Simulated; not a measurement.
# ZrGe3O8: the cell at several levels of theory, part 3 of 3

The system is ZrGe3O8 (rutile host), a generated structure that needn't be the ground state.

Plane waves. The steps go on from the part before.

### 4 PBEsol: cell and atoms

The cell of step 2 is the starting point.

Contents of input.yaml:

```yaml
crystal:
  lattice:
    - [3.2845255248, -3.2129322775, 0.0]
    - [3.2845255248, 3.2129322775, 0.0]
    - [0.0, 0.0, 6.0318715272]
  atoms:
    - { symbol: Ge, position: [0.5, 0.5, 0.0] }
    - { symbol: Ge, position: [0.0, 0.0, 0.7579611806] }
    - { symbol: O, position: [0.1945986386, 0.1945986386, 0.0] }
    - { symbol: O, position: [0.8054013614, 0.8054013614, 0.0] }
    - { symbol: O, position: [0.700444103, 0.299555897, 0.7678394264] }
    - { symbol: O, position: [0.299555897, 0.700444103, 0.7678394264] }
    - { symbol: Zr, position: [0.5, 0.5, 0.5] }
    - { symbol: Ge, position: [0.0, 0.0, 0.2420388194] }
    - { symbol: O, position: [0.1806619264, 0.1806619264, 0.5] }
    - { symbol: O, position: [0.8193380736, 0.8193380736, 0.5] }
    - { symbol: O, position: [0.700444103, 0.299555897, 0.2321605736] }
    - { symbol: O, position: [0.299555897, 0.700444103, 0.2321605736] }
kpoints:
  mp_grid: { grid: [6, 6, 4] }
hamiltonian:
  xc: pbesol
scf:
  occupations: { method: fermi_dirac, width: 0.02 }
relax:
  f_tol: 0.005
  cell: {}
output:
  write_density: true
  write_potential: true
  elf: true
  volumetric_format: npy
```

The log of the run:

```text
Engine: dft, x86_64-unknown-linux-gnu
Pseudopotentials: kind: paw
Pseudopotential: Ge, paw, valence charge 14, recommended cutoff 420 eV (normal), Ge.paw
Pseudopotential: O, paw, valence charge 6, recommended cutoff 420 eV (normal), O.paw
Pseudopotential: Zr, paw, valence charge 12, recommended cutoff 420 eV (normal), Zr.paw
Functional definition: PBEsol
  exchange = pbesol_x
  correlation = pbesol_c
Crystal: 12 atoms, lattice volume = 127.308 Å³
Basis set: ecut = 420 eV, 2485 PW (Γ), exchange–correlation on 64×64×90 points (8 copies of the dense FFT grid, shifted against one another)
Bands: 63, of which v1, the nominal top of the filled ones, is band 51 counted from 1 (50 counted from 0)
Symmetry: 8 space group operations
Space group: Cmmm (ITA 65), of the structure as read, at distance tolerance 5.0e-5 Å
k-points: 39 of 144
Non-local potential: Ge, projectors of the file, l = 0: 2, l = 1: 2, l = 2: 3, l = 3: 1
Non-local potential: O, projectors of the file, l = 0: 2, l = 1: 2, l = 2: 1
Non-local potential: Zr, projectors of the file, l = 0: 3, l = 1: 2, l = 2: 2, l = 3: 2
PAW form: soft (Blöchl's): semilocal exchange-correlation on the pseudo side does not see the compensation charge
PAW frozen core: Ge, regenerated for the run's functional, and the local potential with it (the file was generated under x = pbe(κ = 0.804, μ = 0.2195149727645171), c = pbe(β = 0.06672455060314922))
PAW frozen core: O, regenerated for the run's functional, and the local potential with it (the file was generated under x = pbe(κ = 0.804, μ = 0.2195149727645171), c = pbe(β = 0.06672455060314922))
PAW frozen core: Zr, regenerated for the run's functional, and the local potential with it (the file was generated under x = pbe(κ = 0.804, μ = 0.2195149727645171), c = pbe(β = 0.06672455060314922))
PAW one-centre angular grid: Ge, 590 points (default); XC on 64 Gauss nodes
PAW one-centre angular grid: O, 110 points (default); XC on 64 Gauss nodes
PAW one-centre angular grid: Zr, 590 points (default); XC on 64 Gauss nodes
Initial density: superposition of atomic densities (neutral atoms: chi_scale 0, normalization atom), corrected by the library's trained network
Initial wavefunctions: pseudopotential atomic-orbital guess
Functional: x = pbesol(κ = 0.804, μ = 0.12345679012345678), c = pbesol(β = 0.046)
SCF iter   1: F=—  HF=-21380.471390 eV  |F-HF|=—  |Δ(HF+E_count)|=         —  Δρ=1.54e-2  dr2=2.27e-1  ethr=1.77e-3  ⟨swp⟩=6.0  Hψ=9437  notcnv=0  defer=8
preconditioner: auto → Resta (q_TF=auto, 2.629 Å⁻¹)  ε∞=3.7  [insulator: Δε(μ)=1.420 eV  Ē_g=19.873 eV  σ=0.020 eV  W_gap=1.00  n_scr=36 (ndim 8)  ℏωp=32.9 eV  f_vac=0.020  D(μ)=0.00/eV (n_scr^D=0)  ε∞_Penn≈3.7]
SCF iter   2: F=—  HF=-21380.408335 eV  |F-HF|=—  |Δ(HF+E_count)|=   6.31e-2  Δρ=2.49e-3  dr2=6.16e-3  ethr=2.22e-4  ⟨swp⟩=2.0  Hψ=4013  notcnv=0  defer=234
SCF iter   3: F=—  HF=-21380.407858 eV  |F-HF|=—  |Δ(HF+E_count)|=   4.77e-4  Δρ=1.33e-3  dr2=1.80e-3  ethr=6.04e-6  ⟨swp⟩=3.0  Hψ=4440  notcnv=0  defer=234
SCF iter   4: F=—  HF=-21380.408107 eV  |F-HF|=—  |Δ(HF+E_count)|=   2.49e-4  Δρ=6.16e-4  dr2=4.03e-4  ethr=1.76e-6  ⟨swp⟩=2.9  Hψ=4271  notcnv=0  defer=234
SCF iter   5: F=—  HF=-21380.407969 eV  |F-HF|=—  |Δ(HF+E_count)|=   1.38e-4  Δρ=1.52e-4  dr2=2.96e-5  ethr=3.95e-7  ⟨swp⟩=2.0  Hψ=4054  notcnv=0  defer=234
SCF iter   6: F=—  HF=-21380.408302 eV  |F-HF|=—  |Δ(HF+E_count)|=   3.33e-4  Δρ=7.90e-5  dr2=7.06e-6  ethr=2.90e-8  ⟨swp⟩=2.0  Hψ=4056  notcnv=0  defer=234
SCF iter   7: F=—  HF=-21380.408302 eV  |F-HF|=—  |Δ(HF+E_count)|=   1.26e-7  Δρ=2.26e-5  dr2=4.96e-7  ethr=6.92e-9  ⟨swp⟩=2.0  Hψ=3910  notcnv=0  defer=234
SCF iter   8: F=-21380.408302 eV  HF=-21380.408302 eV  |F-HF|=7.43e-9  |Δ(HF+E_count)|=   4.37e-7  Δρ=3.51e-6  dr2=1.64e-8  ethr=9.80e-11  ⟨swp⟩=8.7  Hψ=16394  notcnv=0
SCF 1 converged in 8 iterations: F = -21380.408302 eV  dr2 = 1.64e-8
relax step   1: F+E_penalty+E_count = -21380.40830205 eV  Δ(F+E_penalty+E_count) = +0.000e0 eV  max|allowed force component| = 7.320e-2 eV/Å  Δτ_max = 0.0000 Å  P = -6.633 GPa  Ω = 127.308 Å³  (8 SCF iters, dr2 threshold 1.00e-7 eV, accepted)
[... from here on, the SCF cycles and remarks between the steps are left out ...]
relax step   2: F+E_penalty+E_count = -21380.49249222 eV  Δ(F+E_penalty+E_count) = -8.419e-2 eV  max|allowed force component| = 2.143e-1 eV/Å  Δτ_max = 0.0042 Å  P = -1.784 GPa  Ω = 124.564 Å³  energy of the carried Pulay correction = +1.439e-2 eV  (6 SCF iters, dr2 threshold 1.20e-6 eV, accepted)
relax step   3: F+E_penalty+E_count = -21380.50973643 eV  Δ(F+E_penalty+E_count) = -1.724e-2 eV  max|allowed force component| = 6.335e-2 eV/Å  Δτ_max = 0.0081 Å  P = +0.138 GPa  Ω = 123.393 Å³  energy of the carried Pulay correction = +2.063e-2 eV  (6 SCF iters, dr2 threshold 1.20e-6 eV, accepted)
relax step   4: F+E_penalty+E_count = -21380.51001968 eV  Δ(F+E_penalty+E_count) = -2.833e-4 eV  max|allowed force component| = 2.028e-2 eV/Å  Δτ_max = 0.0018 Å  P = +0.058 GPa  Ω = 123.415 Å³  energy of the carried Pulay correction = +2.051e-2 eV  (4 SCF iters, dr2 threshold 3.52e-7 eV, accepted)
relax step   5: F+E_penalty+E_count = -21380.50981399 eV  Δ(F+E_penalty+E_count) = +2.057e-4 eV  max|allowed force component| = 1.427e-2 eV/Å  Δτ_max = 0.0013 Å  P = -0.100 GPa  Ω = 123.462 Å³  energy of the carried Pulay correction = +2.026e-2 eV  (5 SCF iters, dr2 threshold 1.27e-7 eV, accepted)
relax step   6: F+E_penalty+E_count = -21380.51013915 eV  Δ(F+E_penalty+E_count) = -3.252e-4 eV  max|allowed force component| = 8.395e-3 eV/Å  Δτ_max = 0.0011 Å  P = -0.008 GPa  Ω = 123.410 Å³  energy of the carried Pulay correction = +2.054e-2 eV  (5 SCF iters, dr2 threshold 7.29e-8 eV, accepted)
relax step   7: F+E_penalty+E_count = -21380.51015927 eV  Δ(F+E_penalty+E_count) = -2.012e-5 eV  max|allowed force component| = 9.769e-4 eV/Å  Δτ_max = 0.0004 Å  P = -0.001 GPa  Ω = 123.409 Å³  energy of the carried Pulay correction = +2.055e-2 eV  (5 SCF iters, dr2 threshold 4.41e-9 eV, accepted)
relax step   8: F+E_penalty+E_count = -21380.49288980 eV  Δ(F+E_penalty+E_count) = +1.727e-2 eV  max|allowed force component| = 1.080e-3 eV/Å  Δτ_max = 0.0000 Å  P = -0.244 GPa  Ω = 123.409 Å³  stress off target by 2.52e-1 GPa  SCF on the basis re-selected at this cell (its energy is not comparable with the rows above)  (7 SCF iters)
relax step   9: F+E_penalty+E_count = -21380.49369561 eV  Δ(F+E_penalty+E_count) = -8.058e-4 eV  max|allowed force component| = 1.423e-3 eV/Å  Δτ_max = 0.0004 Å  P = -0.007 GPa  Ω = 123.278 Å³  energy of the carried Pulay correction = +7.037e-4 eV  (4 SCF iters, dr2 threshold 1.59e-7 eV, accepted)
relax step  10: F+E_penalty+E_count = -21380.49295964 eV  Δ(F+E_penalty+E_count) = +7.360e-4 eV  max|allowed force component| = 1.455e-3 eV/Å  Δτ_max = 0.0000 Å  P = -0.013 GPa  Ω = 123.278 Å³  stress off target by 1.88e-2 GPa  SCF on the basis re-selected at this cell (its energy is not comparable with the rows above)  (6 SCF iters)
basis re-selected at this cell: Δ(F+E_penalty+E_count) = +7.360e-4 eV, ΔP = -0.005 GPa vs the last step (what re-selecting the basis moved, of the pressure what is left beyond the Pulay correction that the steps carried, after the strain that the cell walked since its last selection, with what the two solves' SCF thresholds leave and, on support functions, any second-order correction that the steps lacked; it is no measure of the basis error at this ecutwfc). The dense FFT grid was sized anew with the basis: this SCF ran on 32×32×40 points, the steps before it on 32×32×45, so part of this shift can come from that change (see relax.cell in the input reference). This SCF's stress stands 1.88e-2 GPa from its target on what of the cell is left free (relax.cell.stress_tol is 5.00e-2 GPa) and its largest allowed force component is 1.46e-3 eV/Å (relax.f_tol is 5.00e-3 eV/Å): within both
SCF converged after 6 iterations
Free energy (F): -21380.492960 eV
Harris-Foulkes:  -21380.492960 eV  (|F-HF|=0.00e0)
Internal energy: -21380.492960 eV  (E = F + TS)
E sigma→0 (E₀):  -21380.492960 eV
Fermi energy:    10.707249 eV
--- Per-component energies (eV) ---
  E_band       = -436.781140
  E_kinetic    = 2079.734078
  E_local      = -9885.928848  (includes V_loc(G=0)·N_el)
  E_nonlocal   = 1745.444186
  E_hartree    = 4050.362354
  E_xc         = -967.371905
  E_vxc        = -1132.858043  (∫ρ·V_xc dr)
  E_paw        = -10079.005198  (= ΣΔE_a)
  E_vpaw       = -1343.918303  (= ΣTr[D̂ρ^β])
  E_aug_tail   = 0.021128  (compensation charges beyond the density's cutoff)
  E_ewald      = -8326.950586
  E_core_change = 3.201832  (= ΣΔE_core)
  E_smearing   = -0.000000  (= −TS)
  E_closure    = 0.000000  (closes the sum)
  Σ components = -21380.492960   (vs F -21380.492960, Δ=0.00e0)
--- Forces (eV/Å), atoms counted from 1 ---
  atom   1  Ge    -0.00000000     0.00000000     0.00000000
  atom   2  Ge    -0.00000000     0.00000000    -0.00145542
  atom   3  O     -0.00095560     0.00000000    -0.00000000
  atom   4  O      0.00095560    -0.00000000     0.00000000
  atom   5  O      0.00000000    -0.00081252     0.00031561
  atom   6  O     -0.00000000     0.00081252     0.00031561
  atom   7  Zr    -0.00000000    -0.00000000     0.00000000
  atom   8  Ge     0.00000000     0.00000000     0.00145542
  atom   9  O     -0.00023770     0.00000000     0.00000000
  atom  10  O      0.00023770     0.00000000    -0.00000000
  atom  11  O      0.00000000    -0.00081252    -0.00031561
  atom  12  O     -0.00000000     0.00081252    -0.00031561
  max |Σ_I F_I| component: 1.03e-18 eV/Å
--- Stress (GPa, compression-positive) ---
       -0.018754      -0.000000       0.000000
       -0.000000      -0.011605       0.000000
        0.000000       0.000000      -0.007258
  P = ⅓ Tr σ = -0.0125 GPa (-0.125 kbar)
--- Band table (eV; the first three rows and the last of 39) ---
  k-point 0: bands = ["-37.9166", "-16.5631", "-16.2755", "-16.1852", "-14.6127", "-14.5740", "-14.5247", "-14.4562", "-14.4196", "-14.3594", "-14.3372", "-14.3262", "-14.3061", "-14.2993", "-14.2629", "-14.2613", "-14.2594", "-14.2259", "-14.2208", "-10.2655", "-8.4414", "-7.6455", "-7.6131", "-7.4718", "-7.4122", "-7.0213", "-6.3378", "-0.2219", "0.9027", "3.7017", "4.1497", "4.3727", "4.6401", "5.1114", "5.1509", "5.1958", "5.3028", "6.0272", "6.0489", "6.1346", "6.8507", "7.3492", "7.4642", "7.4838", "7.8488", "8.1581", "8.4203", "8.4268", "9.0345", "9.1906", "9.7786", "11.6357", "12.7494", "14.9066", "14.9497", "15.3744", "15.8959", "16.8756", "18.0441", "18.7572", "18.9911", "19.6596", "19.8265"]
[... 3 lines left out ...]
--- Relaxed structure (8 steps of the walk, 8 accepted, 2 SCFs on fresh bases) ---
  F+E_penalty+E_count = -21380.49295964 eV   max|allowed force component| = 1.455e-3 eV/Å   (the final SCF, on the basis selected at the relaxed cell)
  cell:  # Å, volume = 123.2778 Å³
    - [3.245413504050395, -3.174140091505694, 3.631901216311866e-18]
    - [3.245413504050395, 3.174140091505694, 3.631901216311861e-18]
    - [6.669810105253648e-18, -4.041214042912324e-33, 5.983546235587321]
  atoms:
    - { symbol: Ge, position: [0.49999999999999994, 0.49999999999999994, -1.8349026711770672e-20] }
    - { symbol: Ge, position: [-5.32301037515317e-20, -3.0733474943467184e-20, 0.75805018839647] }
    - { symbol: O, position: [0.19562627379695066, 0.19562627379695066, -8.047450692398104e-20] }
    - { symbol: O, position: [0.804373726203049, 0.804373726203049, 4.377645350044008e-20] }
    - { symbol: O, position: [0.7012322817897114, 0.2987677182102886, 0.7683817770759895] }
    - { symbol: O, position: [0.2987677182102886, 0.7012322817897114, 0.7683817770759895] }
    - { symbol: Zr, position: [0.49999999999999994, 0.49999999999999994, 0.5] }
    - { symbol: Ge, position: [-4.415633461437279e-20, -2.165970580630803e-20, 0.2419498116035301] }
    - { symbol: O, position: [0.18056326449851362, 0.18056326449851362, 0.5] }
    - { symbol: O, position: [0.8194367355014863, 0.8194367355014863, 0.5] }
    - { symbol: O, position: [0.7012322817897114, 0.2987677182102886, 0.2316182229240107] }
    - { symbol: O, position: [0.2987677182102886, 0.7012322817897114, 0.2316182229240107] }
```

Run time: 22 s. Hardware: 1 × NVIDIA H100 80GB HBM3 with 2 threads of AMD EPYC 7R13 (Zen 3), shared host; peak host memory 1.1 GiB.

The path of the relaxation:

| step | energy change (meV/atom) | largest force (eV/Å) | pressure (GPa) | volume (Å³/atom) |
| --- | --- | --- | --- | --- |
| 1 | 0.0 | 0.0732 | -6.63 | 10.609 |
| 2 | -7.0 | 0.2143 | -1.78 | 10.380 |
| 3 | -8.5 | 0.0633 | 0.14 | 10.283 |
| 4 | -8.5 | 0.0203 | 0.06 | 10.285 |
| 5 | -8.5 | 0.0143 | -0.10 | 10.289 |
| 6 | -8.5 | 0.0084 | -0.01 | 10.284 |
| 7 | -8.5 | 0.0010 | 0.00 | 10.284 |
| 8 | -7.0 | 0.0011 | -0.24 | 10.284 |
| 9 | -7.1 | 0.0014 | -0.01 | 10.273 |
| 10 | -7.1 | 0.0015 | -0.01 | 10.273 |

Steps 8, 10 solve the same cell on a plane-wave basis chosen anew, so the energy can jump there without a move.

The table lists every geometry solved, with passes on a fresh basis, whose energies don't compare exactly with the rows above.

|  | before | after | change |
| --- | --- | --- | --- |
| a (Å) | 6.426 | 6.348 | -1.21 % |
| b (Å) | 6.569 | 6.491 | -1.19 % |
| c (Å) | 6.032 | 5.984 | -0.80 % |
| volume (Å³/atom) | 10.609 | 10.273 | -3.17 % |
| shortest distance (Å) | 1.903 | 1.885 | -0.93 % |
| space group | Cmmm | Cmmm | same |

The maps below are laid out on this run's own conventional cell (a, b, c = 6.348, 6.491, 5.984 Å).

Density in a lattice plane of the grid's cell (edges 6.35 and 5.98 Å, at 0.000 of the third edge), which holds Ge and O and Zr.

Ten even steps from '0' (0.06 e/Å³) to '9' (55.39 e/Å³):
```
000000000001310000000000
000000000000000000000000
100000000000000000000000
840000011000000011000004
630000010000000001000003
000000000000000000000000
000000000000000000000000
000000000000000000000000
000000000000000000000000
000000000000000000000000
000000000000000000000000
000000000000000000000000
630000010000000001000003
840000011000000011000004
100000000000000000000000
000000000000000000000000
000000000001310000000000
000000000005950000000000
```
Columns run along the first of these edges and rows up along the second, over one cell in 24 and 18 even steps from the bottom left corner. Atoms in the plane (fractional): Ge at (0.50, 0.00), Ge at (0.00, 0.76), O at (0.70, 0.77), O at (0.30, 0.77), Zr at (0.50, 0.50), Ge at (0.00, 0.24), O at (0.70, 0.23), O at (0.30, 0.23).

ELF in the same plane.

Values, 12 rows by 12 columns:
```
0.19 0.14 0.15 0.52 0.57 0.26 0.08 0.26 0.57 0.52 0.15 0.14
0.05 0.19 0.54 0.79 0.75 0.59 0.17 0.59 0.75 0.79 0.54 0.19
0.03 0.12 0.59 0.62 0.53 0.66 0.09 0.66 0.53 0.62 0.59 0.12
0.11 0.20 0.34 0.77 0.83 0.27 0.20 0.27 0.83 0.77 0.34 0.20
0.17 0.13 0.07 0.28 0.19 0.69 0.74 0.69 0.19 0.28 0.07 0.13
0.09 0.07 0.03 0.02 0.22 0.77 0.00 0.77 0.22 0.02 0.03 0.07
0.17 0.13 0.07 0.28 0.19 0.69 0.74 0.69 0.19 0.28 0.07 0.13
0.11 0.20 0.34 0.77 0.83 0.27 0.20 0.27 0.83 0.77 0.34 0.20
0.03 0.12 0.59 0.62 0.53 0.66 0.09 0.66 0.53 0.62 0.59 0.12
0.05 0.19 0.54 0.79 0.75 0.59 0.17 0.59 0.75 0.79 0.54 0.19
0.19 0.14 0.15 0.52 0.57 0.26 0.08 0.26 0.57 0.52 0.15 0.14
0.10 0.07 0.03 0.05 0.17 0.11 0.19 0.11 0.17 0.05 0.03 0.07
```
Columns run along the first of these edges and rows up along the second, over one cell in 12 and 12 even steps from the bottom left corner. Atoms in the plane (fractional): Ge at (0.50, 0.00), Ge at (0.00, 0.76), O at (0.70, 0.77), O at (0.30, 0.77), Zr at (0.50, 0.50), Ge at (0.00, 0.24), O at (0.70, 0.23), O at (0.30, 0.23).

Both are smooth fields of the valence electrons: close to the nuclei they are not physical.

Maxima of ELF outside the ion cores: 0.87 beside O, off the lines to its neighbours, 0.6 Å from O; 0.82 in the shell around O, 0.6 Å from O; 0.82 on the O–Ge line, 0.7 Å from O.

### 5 The cells side by side

The summary covers parts 1 to 3.

```
 level  a (Å)  b (Å)  c (Å)  volume (Å³/atom)  space group  SCF geometries
   PBE  6.426  6.569  6.032            10.609         Cmmm              10
r2SCAN  6.326  6.481  5.971            10.200         Cmmm               7
PBEsol  6.348  6.491  5.984            10.273         Cmmm              10
```

What this shows: The first relaxation changed the volume by -8.7 % from the start. r2SCAN gives the smallest cell and PBE the largest; they differ by 4.0 % in volume, a mean of 1.3 % in length.
